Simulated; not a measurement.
# FH8NSi3: molecular dynamics

Aim: follow the molecule's vibrations and see whether its bonds hold. The start is relaxed first. Runs: 199 steps of 0.5 fs under a Langevin thermostat at 500 K; 250 steps of 0.25 fs at constant energy, with velocities drawn for 300 K. SMILES of the start: N[SiH2][SiH](F)[SiH3].

All numbers below are computed with an electronic-structure code (RKS PBE0-D4/STO-3G).

**1. The starting structure**

Bond lengths: N1–Si2 1.643 Å, Si2–Si3 2.315 Å, Si3–F4 1.551 Å, Si3–Si5 2.315 Å, N1–H6 1.066 Å, N1–H7 1.042 Å, Si2–H8 1.438 Å, Si2–H9 1.520 Å, Si3–H10 1.523 Å, Si5–H11 1.451 Å, Si5–H12 1.461 Å, Si5–H13 1.461 Å. Angles (14 of 21 angles, heavy atoms first): N1–Si2–Si3 114.2°, Si2–Si3–F4 114.0°, Si2–Si3–Si5 104.7°, F4–Si3–Si5 111.8°, N1–Si2–H8 107.5°, N1–Si2–H9 104.2°, Si3–Si2–H8 109.4°, Si3–Si2–H9 111.2°, Si2–N1–H6 112.9°, Si2–N1–H7 114.1°, Si2–Si3–H10 108.9°, F4–Si3–H10 107.0°, Si5–Si3–H10 110.4°, Si3–Si5–H11 111.8°.

Coordinates:

```xyz
13

N    -1.7616    1.7803    1.1179
Si   -0.9125    0.3804    0.9830
Si    0.5392    0.3214   -0.8190
F    -0.1282    0.6632   -2.1769
Si    1.4098   -1.8237   -0.8040
H    -2.3627    1.9841    0.2614
H    -1.1680    2.6337    1.1891
H    -1.8621   -0.6924    0.8653
H    -0.1609    0.2705    2.2992
H     1.6450    1.3443   -0.5953
H     2.3909   -2.0143   -1.8561
H     0.3449   -2.8153   -0.9377
H     2.0466   -2.0669    0.4881
```

**2. Relaxing the start**

File input.yaml:

```yaml
crystal:
  periodic: [false, false, false]
  atoms:
    - { symbol: "N", position_ang: [-1.7616, 1.7803, 1.1179] }
    - { symbol: Si, position_ang: [-0.9125, 0.3804, 0.983] }
    - { symbol: Si, position_ang: [0.5392, 0.3214, -0.819] }
    - { symbol: F, position_ang: [-0.1282, 0.6632, -2.1769] }
    - { symbol: Si, position_ang: [1.4098, -1.8237, -0.804] }
    - { symbol: H, position_ang: [-2.3627, 1.9841, 0.2614] }
    - { symbol: H, position_ang: [-1.168, 2.6337, 1.1891] }
    - { symbol: H, position_ang: [-1.8621, -0.6924, 0.8653] }
    - { symbol: H, position_ang: [-0.1609, 0.2705, 2.2992] }
    - { symbol: H, position_ang: [1.645, 1.3443, -0.5953] }
    - { symbol: H, position_ang: [2.3909, -2.0143, -1.8561] }
    - { symbol: H, position_ang: [0.3449, -2.8153, -0.9377] }
    - { symbol: H, position_ang: [2.0466, -2.0669, 0.4881] }
basis:
  gaussian: { orbitals: STO-3G }
hamiltonian:
  xc: pbe0
  dispersion: d4
relax:
  f_tol: 0.02
  max_steps: 40
scf:
  lower_state_search: "off"
```

Run with:

```sh
$ dft run input.yaml --threads 1 --pin off --max-ram 2048MiB --backend cpu --events-out ev --progress --plain --runs-dir out
```

The program printed, cut to the lines that bear on the results:

```text
Warning: RAYON_NUM_THREADS=1 ignored (pool sized by the plan → 1); use --threads N
[...]
Functional definition: PBE0
[...]
605 factors; integrals over basis functions are off by at most 1.1e-5 eV
[...]
mean field -27623.69404564 eV, -1015.1520321649 hartree, gradient 3.7e-6 eV, S^2 0.000000; 0 other end points of the search recorded, 0 dependent functions left out
[...]
reference -27623.69406509 eV, -1015.1520328796 hartree; 33, 33 occupied and 12, 12 virtual orbitals, 605 factors
relax step   1: F+E_penalty+E_count = -27623.96480136 eV  Δ(F+E_penalty+E_count) = +0.000e0 eV  max|allowed force component| = 4.821e0 eV/Å  Δτ_max = 0.0000 Å  (12 SCF iters, accepted)
[...]
relax step   7: F+E_penalty+E_count = -27624.73139986 eV  Δ(F+E_penalty+E_count) = -1.274e-2 eV  max|allowed force component| = 8.864e-2 eV/Å  Δτ_max = 0.1380 Å  (16 SCF iters, accepted)
[...]
relax step   8: F+E_penalty+E_count = -27624.73259011 eV  Δ(F+E_penalty+E_count) = -1.190e-3 eV  max|allowed force component| = 1.718e-2 eV/Å  Δτ_max = 0.0201 Å  (18 SCF iters, accepted)
Total energy: -27624.73260968 eV, -1015.1901986894 hartree
Atom 0 at    -1.808398     1.947269     1.186959 Å, force     0.017181    -0.005308     0.003288 eV/Å
Atom 1 at    -0.961643     0.390221     0.975151 Å, force    -0.016550     0.003247    -0.002907 eV/Å
Atom 2 at     0.498501     0.196492    -0.759797 Å, force    -0.009499     0.006007    -0.000407 eV/Å
Atom 3 at    -0.247998     0.518432    -2.208797 Å, force     0.002620     0.001819     0.003186 eV/Å
Atom 4 at     1.493805    -1.830524    -0.800792 Å, force     0.004343    -0.005144     0.000703 eV/Å
Atom 5 at    -2.339787     2.174487     0.310956 Å, force     0.010349    -0.002172     0.002265 eV/Å
Atom 6 at    -1.100812     2.720581     1.241744 Å, force    -0.010976    -0.004224    -0.008125 eV/Å
Atom 7 at    -1.992015    -0.617794     0.861601 Å, force     0.001831     0.006390    -0.000756 eV/Å
Atom 8 at    -0.231650     0.154824     2.201036 Å, force     0.002016     0.000271     0.001815 eV/Å
Atom 9 at     1.537902     1.201946    -0.602683 Å, force    -0.003904     0.001880     0.002060 eV/Å
Atom 10 at     2.487355    -1.924840    -1.844185 Å, force    -0.000874     0.000092    -0.000658 eV/Å
Atom 11 at     0.533162    -2.888013    -1.006446 Å, force     0.001557    -0.002256     0.000670 eV/Å
Atom 12 at     2.151978    -2.077780     0.460253 Å, force     0.001907    -0.000602    -0.001134 eV/Å
Dipole moment:     0.202568     0.052464    -0.137027 e Å
Checks for a lower state left out: stability, starts, cluster_reference, orbital_swaps, neighbouring_geometries, increment
```

Run time: 28 s. Hardware: 1 thread of an x86-64 CPU, shared host; peak memory 0.14 GiB.

Relaxation path:

| step | energy from step 1 (eV) | largest force component (eV/Å) |
| --- | --- | --- |
| 1 | 0.0000 | 4.8209 |
| 2 | -0.5733 | 2.2183 |
| 3 | -0.7257 | 0.4255 |
| 4 | -0.7340 | 0.9721 |
| 5 | -0.7438 | 0.3946 |
| 6 | -0.7539 | 0.5028 |
| 7 | -0.7666 | 0.0886 |
| 8 | -0.7678 | 0.0172 |

Step 1 is the start.

After: Bond lengths: N1–Si2 1.785 Å, Si2–Si3 2.276 Å, Si3–F4 1.661 Å, Si3–Si5 2.259 Å, N1–H6 1.049 Å, N1–H7 1.050 Å, Si2–H8 1.446 Å, Si2–H9 1.446 Å, Si3–H10 1.455 Å, Si5–H11 1.444 Å, Si5–H12 1.443 Å, Si5–H13 1.444 Å. Angles (14 of 21 angles, heavy atoms first): N1–Si2–Si3 118.0°, Si2–Si3–F4 111.1°, Si2–Si3–Si5 111.9°, F4–Si3–Si5 110.9°, N1–Si2–H8 106.2°, N1–Si2–H9 106.3°, Si3–Si2–H8 109.8°, Si3–Si2–H9 108.0°, Si2–N1–H6 109.3°, Si2–N1–H7 109.2°, Si2–Si3–H10 108.5°, F4–Si3–H10 106.3°, Si5–Si3–H10 107.9°, Si3–Si5–H11 112.0°.

**3. Run 1**

199 steps of 0.5 fs under a Langevin thermostat at 500 K, from the relaxed start.

File input.yaml:

```yaml
crystal:
  periodic: [false, false, false]
  atoms:
    - { symbol: "N", position_ang: [-1.808398, 1.947269, 1.186959] }
    - { symbol: Si, position_ang: [-0.961643, 0.390221, 0.975151] }
    - { symbol: Si, position_ang: [0.498501, 0.196492, -0.759797] }
    - { symbol: F, position_ang: [-0.247998, 0.518432, -2.208797] }
    - { symbol: Si, position_ang: [1.493805, -1.830524, -0.800792] }
    - { symbol: H, position_ang: [-2.339787, 2.174487, 0.310956] }
    - { symbol: H, position_ang: [-1.100812, 2.720581, 1.241744] }
    - { symbol: H, position_ang: [-1.992015, -0.617794, 0.861601] }
    - { symbol: H, position_ang: [-0.23165, 0.154824, 2.201036] }
    - { symbol: H, position_ang: [1.537902, 1.201946, -0.602683] }
    - { symbol: H, position_ang: [2.487355, -1.92484, -1.844185] }
    - { symbol: H, position_ang: [0.533162, -2.888013, -1.006446] }
    - { symbol: H, position_ang: [2.151978, -2.07778, 0.460253] }
basis:
  gaussian: { orbitals: STO-3G }
hamiltonian:
  xc: pbe0
  dispersion: d4
md:
  timestep: 0.5
  n_steps: 199
  ensemble: nvt_langevin
  temperature: 500.0
  initial_velocities: maxwell_boltzmann
  seed: 818585
  friction: 0.02
scf:
  lower_state_search: "off"
```

Run with:

```sh
$ dft run input.yaml --threads 1 --pin off --max-ram 2048MiB --backend cpu --events-out ev --progress --plain --runs-dir out
```

The program printed, cut to the lines that bear on the results:

```text
Warning: RAYON_NUM_THREADS=1 ignored (pool sized by the plan → 1); use --threads N
[...]
[... 1 set-up line as earlier in the session ...]
[...]
601 factors; integrals over basis functions are off by at most 1.0e-5 eV
[...]
mean field -27624.46725544 eV, -1015.1804471011 hartree, gradient 3.2e-6 eV, S^2 0.000000; 0 other end points of the search recorded, 0 dependent functions left out
[...]
reference -27624.46727508 eV, -1015.1804478227 hartree; 33, 33 occupied and 12, 12 virtual orbitals, 601 factors
md step     0: t =     0.00 fs  T =   461.5 K  F+E_penalty+E_count = -27624.73261888 eV  E_kin = 0.775560 eV  (12 SCF iters)
[...]
md step    24: t =    12.00 fs  T =   468.0 K  F+E_penalty+E_count = -27624.31893930 eV  E_kin = 0.786483 eV  (18 SCF iters, 3 dispersion substeps)
[...]
md step    48: t =    24.00 fs  T =   451.4 K  F+E_penalty+E_count = -27624.19895741 eV  E_kin = 0.758487 eV  (18 SCF iters, 3 dispersion substeps)
[...]
md step    72: t =    36.00 fs  T =   358.0 K  F+E_penalty+E_count = -27624.21546060 eV  E_kin = 0.601573 eV  (18 SCF iters, 3 dispersion substeps)
[...]
md step    95: t =    47.50 fs  T =   408.4 K  F+E_penalty+E_count = -27624.06302568 eV  E_kin = 0.686346 eV  (18 SCF iters, 3 dispersion substeps)
md step    96: t =    48.00 fs  T =   418.8 K  F+E_penalty+E_count = -27624.07510458 eV  E_kin = 0.703759 eV  (18 SCF iters, 3 dispersion substeps)
```

**4. The output, continued: dynamics from the start**

Output, continued, cut to the lines that bear on the results:

```text
md step    97: t =    48.50 fs  T =   423.2 K  F+E_penalty+E_count = -27624.08688371 eV  E_kin = 0.711148 eV  (18 SCF iters, 3 dispersion substeps)
[...]
md step   122: t =    61.00 fs  T =   370.4 K  F+E_penalty+E_count = -27624.11091268 eV  E_kin = 0.622374 eV  (18 SCF iters, 3 dispersion substeps)
[...]
md step   147: t =    73.50 fs  T =   387.1 K  F+E_penalty+E_count = -27624.10106708 eV  E_kin = 0.650491 eV  (18 SCF iters, 3 dispersion substeps)
[...]
md step   172: t =    86.00 fs  T =   387.3 K  F+E_penalty+E_count = -27624.00966073 eV  E_kin = 0.650736 eV  (18 SCF iters, 3 dispersion substeps)
[...]
md step   197: t =    98.50 fs  T =   527.6 K  F+E_penalty+E_count = -27624.04025016 eV  E_kin = 0.886514 eV  (17 SCF iters, 3 dispersion substeps)
[...]
Atom 5 at    -2.841561     1.825096     0.504279 Å, force    -1.043148     0.185066    -0.763524 eV/Å
Atom 6 at    -1.962899     3.032016     1.232208 Å, force     0.528844    -0.906665    -0.317282 eV/Å
Atom 7 at    -1.624595    -0.412865     1.237611 Å, force    -0.541748    -0.961767    -0.521298 eV/Å
Atom 8 at    -0.083469     0.756610     2.146931 Å, force     0.901604     0.391084     0.675373 eV/Å
Atom 9 at     1.742666     1.446086    -0.498490 Å, force    -0.378707    -0.408997    -0.264636 eV/Å
Atom 10 at     2.945513    -1.563155    -0.524910 Å, force     2.160617    -0.099605    -0.333851 eV/Å
Atom 11 at     0.994023    -2.593307    -1.245821 Å, force     0.115241    -0.011009    -0.508566 eV/Å
Atom 12 at     1.288792    -2.105788     0.829543 Å, force    -0.500851    -0.676602     2.740566 eV/Å
Dipole moment:     0.104806     0.158504    -0.239101 e Å
Checks for a lower state left out: stability, starts, cluster_reference, orbital_swaps, neighbouring_geometries, increment
```

Run time: 9.7 min. Hardware: 1 thread of an x86-64 CPU, shared host; peak memory 0.13 GiB.

**5. The trajectory**

The trajectory, every 10 steps (energies from step 0):

| time (fs) | T (K) | potential energy change (meV/atom) |
| --- | --- | --- |
| 0.0 | 462 | 0.0 |
| 5.0 | 350 | 27.2 |
| 10.0 | 317 | 43.8 |
| 15.0 | 497 | 30.8 |
| 20.0 | 433 | 41.5 |
| 25.0 | 468 | 42.9 |
| 30.0 | 474 | 35.2 |
| 35.0 | 340 | 40.2 |
| 40.0 | 376 | 41.2 |
| 45.0 | 355 | 54.1 |
| 50.0 | 420 | 43.6 |
| 55.0 | 415 | 43.7 |
| 60.0 | 337 | 49.8 |
| 65.0 | 471 | 37.7 |
| 70.0 | 485 | 30.8 |
| 75.0 | 511 | 39.3 |
| 80.0 | 526 | 43.1 |
| 85.0 | 417 | 48.3 |
| 90.0 | 499 | 33.9 |
| 95.0 | 556 | 34.8 |
| 99.5 | 480 | 56.8 |

time (fs), T (K) and a bar:
```
      0.0        462 #####################
      4.5        358 ############
      8.5        234 
     13.0        483 #######################
     17.5        450 ####################
     21.5        384 ##############
     26.0        423 ##################
     30.5        410 ################
     34.5        357 ###########
     39.0        359 ############
     43.5        369 #############
     47.5        408 ################
     52.0        463 #####################
     56.0        424 ##################
     60.5        330 #########
     65.0        471 ######################
     69.0        452 ####################
     73.5        387 ##############
     78.0        539 ############################
     82.0        509 ##########################
     86.5        381 ##############
     91.0        446 ####################
     95.0        556 ##############################
     99.5        480 #######################
```

**6. Frames from the trajectory**

Positions (Å) and forces (eV/Å):

```xyz
13
time_fs=12.5 T=469 dE=0.3993
N    -1.802    1.982    1.135   -0.051   -0.900    0.387
Si   -0.971    0.370    0.961   -0.441    1.200   -0.367
Si    0.539    0.247   -0.774   -1.012   -1.029   -0.565
F    -0.226    0.491   -2.268    0.353   -0.239    1.021
Si    1.452   -1.853   -0.681    0.151    1.080   -0.140
H    -2.277    2.360    0.295   -0.558   -0.559   -0.858
H    -1.018    2.654    1.173    0.815    0.592    0.536
H    -1.865   -0.766    0.903   -0.285    0.257   -0.326
H    -0.422    0.255    2.277    0.713   -0.109    0.170
H     1.589    1.232   -0.786    0.243    0.212    0.374
H     2.491   -1.819   -1.645    0.626   -0.238   -0.473
H     0.598   -2.936   -1.038   -0.476   -0.269   -0.003
H     2.079   -2.136    0.581   -0.077    0.002    0.243
13
time_fs=25.0 T=468 dE=0.5573
N    -1.744    1.921    1.091   -0.529    1.585   -0.175
Si   -0.964    0.377    0.962    2.173   -0.171   -2.059
Si    0.568    0.309   -0.789   -1.427   -1.677    0.787
F    -0.223    0.469   -2.261    0.631    0.287    0.406
Si    1.421   -1.821   -0.586   -0.546    1.360   -1.151
H    -2.028    2.067    0.075   -0.006    0.839    0.875
H    -1.057    2.710    1.333   -0.690   -0.899   -0.627
H    -1.977   -0.577    0.686   -0.495   -0.632    0.315
H    -0.084    0.123    2.034   -0.018   -0.375    1.230
H     1.562    1.311   -0.512    0.301    0.315   -0.424
H     2.567   -2.027   -1.411    0.365   -0.235   -0.219
H     0.414   -2.782   -0.916   -0.199   -0.231   -0.209
H     1.765   -2.073    0.745    0.439   -0.166    1.254
13
time_fs=37.5 T=361 dE=0.5168
N    -1.759    1.897    1.108    0.769    0.868    1.280
Si   -0.861    0.384    0.919   -1.318    0.600   -0.133
Si    0.547    0.352   -0.759    1.344   -1.857   -0.244
F    -0.197    0.463   -2.204   -0.517    0.243   -0.949
Si    1.416   -1.741   -0.515   -1.069    0.265   -1.073
H    -2.124    2.283    0.203    0.367   -0.070    0.016
H    -1.012    2.588    1.446   -1.091   -0.115   -0.577
H    -1.833   -0.630    0.805   -0.667   -0.779   -0.572
H    -0.244    0.021    2.124    0.824    0.193    1.111
H     1.586    1.315   -0.734    0.528    0.851    0.190
H     2.580   -2.221   -1.198    0.265    0.145   -0.268
H     0.289   -2.565   -0.902    0.256   -0.186   -0.068
H     1.580   -2.006    0.848    0.309   -0.158    1.286
13
time_fs=50.0 T=420 dE=0.5671
N    -1.774    1.908    1.172   -1.955   -1.737   -1.134
Si   -0.831    0.433    0.911   -0.653    1.421    0.325
Si    0.600    0.340   -0.756    0.498    1.402   -0.108
F    -0.141    0.445   -2.215   -0.409   -0.052   -0.765
Si    1.421   -1.670   -0.438   -0.216   -1.156   -0.829
H    -2.127    2.224    0.251   -0.545    0.353   -0.384
H    -1.192    2.673    1.456    1.631    1.609    0.818
H    -1.668   -0.691    0.725   -0.757   -0.586    0.233
H    -0.204    0.453    2.160    1.018   -0.795    1.104
H     1.446    1.538   -0.708    0.256   -0.569    0.090
H     2.594   -1.969   -1.183    0.559   -0.171   -0.233
H     0.381   -2.603   -0.870    0.347    0.287    0.099
H     1.643   -1.954    0.930    0.227   -0.006    0.785
13
time_fs=62.0 T=424 dE=0.5780
N    -1.839    1.923    1.161   -0.008    2.394    0.404
Si   -0.826    0.537    0.928    0.422   -0.269   -0.913
Si    0.647    0.392   -0.747    0.099    0.481    0.115
F    -0.115    0.464   -2.238    0.636    0.358    0.314
Si    1.459   -1.660   -0.375   -0.197    0.720   -0.673
H    -2.234    2.275    0.235    0.468   -0.090    0.800
H    -1.187    2.708    1.520   -1.194   -0.696   -0.775
H    -1.665   -0.581    0.995   -0.797   -1.141   -0.278
H     0.021    0.380    2.025    0.706    0.170    1.397
H     1.700    1.441   -0.460   -0.922   -0.837   -0.789
H     2.670   -1.777   -1.077    1.096   -0.303   -0.351
H     0.576   -2.618   -0.974   -0.234   -0.364    0.358
H     1.707   -1.788    1.024   -0.076   -0.422    0.389
13
time_fs=74.5 T=480 dE=0.5653
N    -1.947    1.987    1.242    0.638   -0.101   -0.582
Si   -0.817    0.570    0.942   -0.971    2.248    0.308
Si    0.648    0.449   -0.757    2.180   -0.721    0.363
F    -0.010    0.512   -2.255   -0.290    0.229   -0.574
Si    1.509   -1.654   -0.358   -1.901    0.466   -0.401
H    -2.446    2.086    0.318   -0.268    0.481    0.117
H    -1.437    2.939    1.344   -0.248   -1.504   -0.368
H    -1.639   -0.603    0.952   -0.197   -0.265   -0.101
H    -0.049    0.623    2.115    0.855   -0.380    0.970
H     1.883    1.341   -0.735   -1.509   -0.503    0.102
H     2.816   -1.873   -0.750    1.685   -0.171   -0.729
H     0.691   -2.728   -0.864   -0.029    0.098   -0.434
H     1.484   -1.953    1.010    0.054    0.121    1.330
13
time_fs=87.0 T=351 dE=0.7507
N    -2.082    1.995    1.248    1.207   -2.039    0.835
Si   -0.846    0.663    0.996   -1.153    0.651   -2.023
Si    0.675    0.425   -0.752    0.533    1.342    0.875
F     0.100    0.566   -2.280   -0.580   -0.087   -0.549
Si    1.540   -1.630   -0.375   -1.253    1.290   -2.686
H    -2.784    2.085    0.496   -0.352   -0.224   -0.990
H    -1.436    2.763    1.066    0.371    2.179   -0.128
H    -1.530   -0.571    0.897   -0.537   -0.756    0.427
H    -0.096    0.759    2.169    0.825   -0.144    1.203
H     1.678    1.538   -0.716   -0.445   -0.873    0.265
H     2.877   -1.715   -0.728    1.710   -0.179   -0.152
H     0.826   -2.557   -1.216   -0.100   -0.243    0.266
H     1.314   -1.803    0.949   -0.225   -0.919    2.658
13
time_fs=99.5 T=480 dE=0.7383
N    -2.129    1.988    1.218    0.973   -0.040    0.419
Si   -0.859    0.744    0.968   -0.246    1.116   -0.116
Si    0.702    0.423   -0.731   -0.859    1.077   -0.470
F     0.169    0.582   -2.340    0.349   -0.038    1.397
Si    1.581   -1.601   -0.393   -1.458    0.373   -1.938
H    -2.842    1.825    0.504   -1.043    0.185   -0.763
H    -1.963    3.032    1.232    0.529   -0.907   -0.317
H    -1.625   -0.413    1.238   -0.542   -0.962   -0.521
H    -0.084    0.757    2.147    0.902    0.391    0.675
H     1.743    1.446   -0.498   -0.379   -0.409   -0.265
H     2.946   -1.563   -0.525    2.161   -0.100   -0.334
H     0.994   -2.593   -1.246    0.115   -0.011   -0.509
H     1.289   -2.106    0.830   -0.501   -0.677    2.741
```

Reading of run 1. Against a set 500 K the second half averages 458 K with a spread of 68 K. The bonds all hold.

**7. Run 2**

250 steps of 0.25 fs at constant energy, with velocities drawn for 300 K, starting from the last frame of an earlier run, with new velocities.

File input.yaml:

```yaml
crystal:
  periodic: [false, false, false]
  atoms:
    - { symbol: "N", position_ang: [-2.129269, 1.98747, 1.217911] }
    - { symbol: Si, position_ang: [-0.859029, 0.743557, 0.968054] }
    - { symbol: Si, position_ang: [0.7019, 0.423076, -0.73048] }
    - { symbol: F, position_ang: [0.169378, 0.582201, -2.34032] }
    - { symbol: Si, position_ang: [1.580779, -1.600617, -0.392714] }
    - { symbol: H, position_ang: [-2.841561, 1.825096, 0.504279] }
    - { symbol: H, position_ang: [-1.962899, 3.032016, 1.232208] }
    - { symbol: H, position_ang: [-1.624595, -0.412865, 1.237611] }
    - { symbol: H, position_ang: [-0.083469, 0.75661, 2.146931] }
    - { symbol: H, position_ang: [1.742666, 1.446086, -0.49849] }
    - { symbol: H, position_ang: [2.945513, -1.563155, -0.52491] }
    - { symbol: H, position_ang: [0.994023, -2.593307, -1.245821] }
    - { symbol: H, position_ang: [1.288792, -2.105788, 0.829543] }
basis:
  gaussian: { orbitals: STO-3G }
hamiltonian:
  xc: pbe0
  dispersion: d4
md:
  timestep: 0.25
  n_steps: 250
  ensemble: nve
  temperature: 300.0
  initial_velocities: maxwell_boltzmann
  seed: 198321
scf:
  lower_state_search: "off"
```

Run with:

```sh
$ dft run input.yaml --threads 1 --pin off --max-ram 2048MiB --backend cpu --events-out ev --progress --plain --runs-dir out
```

The program printed, cut to the lines that bear on the results:

```text
Warning: RAYON_NUM_THREADS=1 ignored (pool sized by the plan → 1); use --threads N
[...]
[... 1 set-up line as earlier in the session ...]
[...]
602 factors; integrals over basis functions are off by at most 1.1e-5 eV
[...]
mean field -27623.73283659 eV, -1015.1534577062 hartree, gradient 8.7e-6 eV, S^2 0.000000; 0 other end points of the search recorded, 0 dependent functions left out
[...]
reference -27623.73285613 eV, -1015.1534584240 hartree; 33, 33 occupied and 12, 12 virtual orbitals, 602 factors
md step     0: t =     0.00 fs  T =   300.0 K  F+E_penalty+E_count = -27623.99428690 eV  E_kin = 0.426558 eV  conserved = -27623.56772891 eV  (12 SCF iters)
[...]
md step    18: t =     4.50 fs  T =   279.7 K  F+E_penalty+E_count = -27623.96496097 eV  E_kin = 0.397648 eV  conserved = -27623.56731262 eV  (12 SCF iters)
[...]
md step    36: t =     9.00 fs  T =   557.2 K  F+E_penalty+E_count = -27624.36082669 eV  E_kin = 0.792269 eV  conserved = -27623.56855816 eV  (18 SCF iters)
[...]
md step    54: t =    13.50 fs  T =   459.6 K  F+E_penalty+E_count = -27624.22190663 eV  E_kin = 0.653540 eV  conserved = -27623.56836704 eV  (12 SCF iters)
[...]
md step    71: t =    17.75 fs  T =   210.4 K  F+E_penalty+E_count = -27623.86647152 eV  E_kin = 0.299214 eV  conserved = -27623.56725765 eV  (12 SCF iters)
md step    72: t =    18.00 fs  T =   216.1 K  F+E_penalty+E_count = -27623.87449140 eV  E_kin = 0.307198 eV  conserved = -27623.56729346 eV  (12 SCF iters)
```

(Part 1 of 2 ends here.)
